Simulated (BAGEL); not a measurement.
# CH5Ge (SMILES [CH2][GeH3]) at UHF/6-31G(d) (density fitting with qzvpp-jkfit, spherical functions)

What is the energy change on altering one bond length of CH5Ge at UHF/6-31G* (density fitting with qzvpp-jkfit, spherical functions)? 

The calculation is run with BAGEL 1.2.2.

3 further runs of the same task are left out: 2 that didn't finish, 1 set aside as unsound or not needed. Runs told in other sessions of the task aren't counted.

### 1 The structure to begin with

The species is CH5Ge (7 atoms), meant as a doublet with charge 0. SMILES: `[CH2][GeH3]`. The shape is that of a PBE0-D4/def2-TZVP optimisation.

Bond lengths: C1–Ge2 1.919 Å, C1–H3 1.084 Å, C1–H4 1.084 Å, Ge2–H5 1.538 Å, Ge2–H6 1.543 Å, Ge2–H7 1.537 Å. Angles: C1–Ge2–H5 110.1°, C1–Ge2–H6 110.8°, C1–Ge2–H7 110.0°, Ge2–C1–H3 122.0°, Ge2–C1–H4 122.0°, H5–Ge2–H6 108.0°, H5–Ge2–H7 109.6°, H6–Ge2–H7 108.2°, H3–C1–H4 116.0°.

### 2 The energy at UHF/6-31G(d) (density fitting with qzvpp-jkfit, spherical functions)

job.json reads:

```json
{ "bagel": [

{
  "title": "molecule",
  "basis": "6-31gs.json",
  "df_basis": "qzvpp-jkfit",
  "angstrom": true,
  "geometry": [
    { "atom": "C", "xyz": [   -0.235900,   -1.139500,    0.109200 ] },
    { "atom": "Ge", "xyz": [    0.174700,    0.724600,   -0.092900 ] },
    { "atom": "H", "xyz": [   -1.173800,   -1.561300,   -0.234100 ] },
    { "atom": "H", "xyz": [    0.439600,   -1.826300,    0.606600 ] },
    { "atom": "H", "xyz": [   -0.432200,    1.260700,   -1.400600 ] },
    { "atom": "H", "xyz": [   -0.409600,    1.545200,    1.075500 ] },
    { "atom": "H", "xyz": [    1.698500,    0.928700,   -0.109300 ] }
  ]
},
{ "title": "uhf", "nopen": 1 },
{ "title": "print", "file": "orbitals.molden", "orbitals": true }

]}
```

The basis set 6-31G* is read from a file made from the Basis Set Exchange's data (not shown).

Launch:

```
BAGEL_NUM_THREADS=1 BAGEL job.json > job.out
```

Log:

```text
* using 1 threads per process

  ===============================================================
  ===============================================================

  *** Geometry ***

  { "atom" : "C", "xyz" : [     -0.445786,     -2.153343,      0.206358 ] },
  { "atom" : "Ge", "xyz" : [      0.330135,      1.369296,     -0.175556 ] },
  { "atom" : "H", "xyz" : [     -2.218161,     -2.950429,     -0.442385 ] },
  { "atom" : "H", "xyz" : [      0.830724,     -3.451207,      1.146308 ] },
  { "atom" : "H", "xyz" : [     -0.816740,      2.382378,     -2.646750 ] },
  { "atom" : "H", "xyz" : [     -0.774032,      2.920005,      2.032400 ] },
  { "atom" : "H", "xyz" : [      3.209700,      1.754989,     -0.206547 ] },

  Number of auxiliary basis functions:      431

  Since a DF basis is specified, we compute 2- and 3-index integrals:
    o Being stored without compression. Storage requirement is 0.011 GB

  Number of basis functions:       56
  Number of electrons      :       43

    * METHOD: MOLECULE                             0.21

  *** Open-shell HF ***

  === Nuclear Repulsion ===
   109.7208259612

      * DIIS with orbital gradients will be used.

  === UHF iteration (6-31gs.json) ===
      0      -2115.73381356          0.02359976           0.07
      1      -2115.78275730          0.00772601           0.07
      2      -2115.78895879          0.00338648           0.06
      3      -2115.78995315          0.00090158           0.06
      4      -2115.79022392          0.00030693           0.06
      5      -2115.79027007          0.00010186           0.06
      6      -2115.79030209          0.00002807           0.06
      7      -2115.79030898          0.00001105           0.06
      8      -2115.79031086          0.00000184           0.06
      9      -2115.79031091          0.00000094           0.09
     10      -2115.79031093          0.00000045           0.07
     11      -2115.79031093          0.00000023           0.07
     12      -2115.79031093          0.00000010           0.07
     13      -2115.79031093          0.00000004           0.07
     14      -2115.79031093          0.00000001           0.06
     15      -2115.79031093          0.00000000           0.07
    * SCF iteration converged.

    * S^2 (UHF) is 0.7629

    * Permanent dipole moment:
           (    0.049601,     0.234275,    -0.026856) a.u.

    * METHOD: UHF                                  1.28

    * METHOD: PRINT                                0.01

  ===============================================================
```

Wall time 1.6 s (1 thread of Arm Neoverse V1, shared host).

### 3 The distorted shape at the same level

input.json reads:

```json
{ "bagel" : [

{
  "title" : "molecule",
  "basis" : "6-31gs.json",
  "df_basis" : "qzvpp-jkfit",
  "angstrom" : true,
  "geometry" : [
    { "atom" : "C", "xyz" : [      -0.144880,      -1.219902,       0.305324 ] },
    { "atom" : "Ge", "xyz" : [       0.265720,       0.644198,       0.103224 ] },
    { "atom" : "H", "xyz" : [      -1.082780,      -1.641702,      -0.037976 ] },
    { "atom" : "H", "xyz" : [       0.530620,      -1.906702,       0.802724 ] },
    { "atom" : "H", "xyz" : [      -0.432200,       1.260700,      -1.400600 ] },
    { "atom" : "H", "xyz" : [      -0.318580,       1.464798,       1.271624 ] },
    { "atom" : "H", "xyz" : [       1.789520,       0.848298,       0.086824 ] }
  ]
},

{
  "title" : "uhf",
  "nopen" : 1
},

{
  "title" : "print",
  "file" : "orbitals.molden",
  "orbitals" : true
}

]}
```

The basis set 6-31G* is read from a file made from the Basis Set Exchange's data (not shown).

Launch:

```
BAGEL_NUM_THREADS=1 BAGEL input.json > input.out
```

Log:

```text
* using 1 threads per process

  ===============================================================
  ===============================================================

  *** Geometry ***

  { "atom" : "C", "xyz" : [     -0.273784,     -2.305281,      0.576979 ] },
  { "atom" : "Ge", "xyz" : [      0.502138,      1.217358,      0.195065 ] },
  { "atom" : "H", "xyz" : [     -2.046158,     -3.102367,     -0.071764 ] },
  { "atom" : "H", "xyz" : [      1.002726,     -3.603145,      1.516929 ] },
  { "atom" : "H", "xyz" : [     -0.816740,      2.382378,     -2.646750 ] },
  { "atom" : "H", "xyz" : [     -0.602029,      2.768067,      2.403021 ] },
  { "atom" : "H", "xyz" : [      3.381703,      1.603051,      0.164074 ] },

  Number of auxiliary basis functions:      431

  Since a DF basis is specified, we compute 2- and 3-index integrals:
    o Being stored without compression. Storage requirement is 0.011 GB

  Number of basis functions:       56
  Number of electrons      :       43

    * METHOD: MOLECULE                             0.18

  *** Open-shell HF ***

  === Nuclear Repulsion ===
   108.1744444120

      * DIIS with orbital gradients will be used.

  === UHF iteration (6-31gs.json) ===
      0      -2115.71970754          0.02348888           0.07
      1      -2115.76950991          0.00786636           0.06
      2      -2115.77604363          0.00346570           0.06
      3      -2115.77709919          0.00092077           0.06
      4      -2115.77738818          0.00031371           0.06
      5      -2115.77743664          0.00010621           0.06
      6      -2115.77746992          0.00002898           0.06
      7      -2115.77747716          0.00001088           0.06
      8      -2115.77747909          0.00000177           0.06
      9      -2115.77747917          0.00000095           0.06
     10      -2115.77747920          0.00000045           0.06
     11      -2115.77747920          0.00000027           0.06
     12      -2115.77747921          0.00000014           0.06
     13      -2115.77747921          0.00000007           0.06
     14      -2115.77747921          0.00000004           0.06
     15      -2115.77747921          0.00000002           0.06
     16      -2115.77747921          0.00000001           0.07
    * SCF iteration converged.

    * S^2 (UHF) is 0.7630

    * Permanent dipole moment:
           (   -0.025392,     0.316416,    -0.200478) a.u.

    * METHOD: UHF                                  1.24

    * METHOD: PRINT                                0.01

  ===============================================================
```

Wall time 1.6 s (1 thread of Arm Neoverse V1, shared host).

### 4 Summary of results

Level: UHF/6-31G* (density fitting with qzvpp-jkfit, spherical functions).

| quantity | value |
| --- | --- |
| first shape: total energy | -2115.79031 Eh |
| first shape: dipole moment | 0.61 D |
| first shape: ⟨S²⟩ | 0.763 |
| distorted shape: total energy | -2115.77748 Eh |
| distorted shape: dipole moment | 0.95 D |
| distorted shape: ⟨S²⟩ | 0.763 |
| energy change with the Ge2–H5 bond stretched from 1.538 to 1.769 Å | 0.349 eV |

In words: With the Ge2–H5 bond stretched from 1.538 to 1.769 Å the energy rises by 0.35 eV (8.1 kcal/mol). The first shape isn't relaxed at this level, so the change isn't measured from a minimum.
